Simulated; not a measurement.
# CH4O2Se: rigid scan of one bond length from a Python script

How does the energy of CH4O2Se change as one bond is stretched? Aim: a rigid scan of one bond length, for CH4O2Se, run from a script.

Program: an electronic-structure code, driven from Python. Level of theory: r2SCAN0/def2-SVP. These are calculated values, not measurements.

### 1 Starting point

Bond lengths: O1–C2 1.344 Å, C2–O3 1.379 Å, C2–Se4 1.906 Å, O1–H5 1.031 Å, C2–H6 1.128 Å, O3–H7 1.042 Å, Se4–H8 1.539 Å. Angles: O1–C2–O3 106.5°, O1–C2–Se4 111.5°, O1–C2–H6 110.4°, O3–C2–Se4 108.2°, O3–C2–H6 110.4°, Se4–C2–H6 109.8°, C2–O1–H5 107.8°, C2–O3–H7 107.1°, C2–Se4–H8 91.4°.

No structure file is read: the coordinates are typed or built in the script.

### 2 The script

File scan_ch4o2se.py:

```python
import dft as az
import numpy as np

BASIS_SET = "def2-SVP"
XC = "r2scan0"

GEOMETRY = """
O    -0.63720    0.84950   -0.85670
C     0.12060    0.31430    0.11520
O     1.30140   -0.07730   -0.47920
Se   -0.70340   -1.22820    0.87400
H    -1.46770    1.26950   -0.41290
H     0.32120    1.07650    0.92250
H     1.95070   -0.35650    0.28610
H    -0.79350   -1.90490   -0.50480
"""

mol = az.Crystal.molecule()
for line in GEOMETRY.strip().splitlines():
    symbol, *xyz = line.split()
    mol = mol.atom(symbol, [float(v) for v in xyz])

symbols = [site.symbol for site in mol.cartesian_sites]
start = np.array([site.position_ang for site in mol.cartesian_sites])
axis = (start[3] - start[1]) / np.linalg.norm(start[3] - start[1])
moving = [3, 7]
lengths, energies = [1.62, 1.75, 1.91, 2.1, 2.38, 2.86, 3.43, 4.19], []
for length in lengths:
    xyz = start.copy()
    xyz[moving] += (length - np.linalg.norm(start[3] - start[1])) * axis
    point = az.Crystal.molecule()
    for symbol, place in zip(symbols, xyz):
        point = point.atom(symbol, place.tolist())
    calculation = point.calculation().basis(gaussian=BASIS_SET).functional(XC).spin("collinear")
    summary = calculation.run(threads=1).report
    energies.append(summary["free_energy_ev"])
    print(f"r = {length:6.3f} A  E = {energies[-1]:.5f} eV  <S^2> = {abs(summary['mean_field']['state']['spin_squared']):.3f}")

print("energy above the lowest point (eV):", [round(e - min(energies), 3) for e in energies])
```

### 3 The run

Run with:

```sh
python scan_ch4o2se.py
```

Output:

```text
r =  1.620 A  E = -70527.18853 eV  <S^2> = 0.000
r =  1.750 A  E = -70528.48237 eV  <S^2> = 0.000
r =  1.910 A  E = -70529.10751 eV  <S^2> = 0.000
r =  2.100 A  E = -70529.16465 eV  <S^2> = 0.000
r =  2.380 A  E = -70528.72120 eV  <S^2> = 0.000
r =  2.860 A  E = -70527.68270 eV  <S^2> = 0.164
r =  3.430 A  E = -70527.01132 eV  <S^2> = 0.695
r =  4.190 A  E = -70526.68732 eV  <S^2> = 0.920
energy above the lowest point (eV): [1.976, 0.682, 0.057, 0.0, 0.443, 1.482, 2.153, 2.477]
```

It took 2.4 min on 1 thread of Arm Neoverse V1, shared host; peak memory 0.4 GiB.

### 4 What each run gave

The 8 runs, in the order started:

```csv
run,distance (Å),energy from run 4 (eV),<S²>,SCF cycles,CPU time (s)
1,1.62,1.9761,0.00,16,10
2,1.75,0.6823,0.00,17,10
3,1.91,0.0571,0.00,17,9.8
4,2.10,0.0000,0.00,18,10
5,2.38,0.4434,0.00,18,10
6,2.86,1.4819,0.16,37,28
7,3.43,2.1533,0.70,79,33
8,4.19,2.4773,0.92,93,35
```

### 5 Outcome

| quantity | value |
| --- | --- |
| runs compared | 8 |
| range of energy | 2.477 eV |
| lowest point, distance (Å) | 2.10 |

**Reading.** The curve has its lowest point inside the range, at 2.10. The ends stand 1.98 and 2.48 eV above it. The distance scanned is the script's pair 1, 3. <S²> moves from 0.00 to 0.92: along the scan the mean field breaks spin symmetry. The rest of the molecule is held rigid at a force-field or estimated start geometry, and the basis set is modest; single-reference methods fail as a bond breaks.
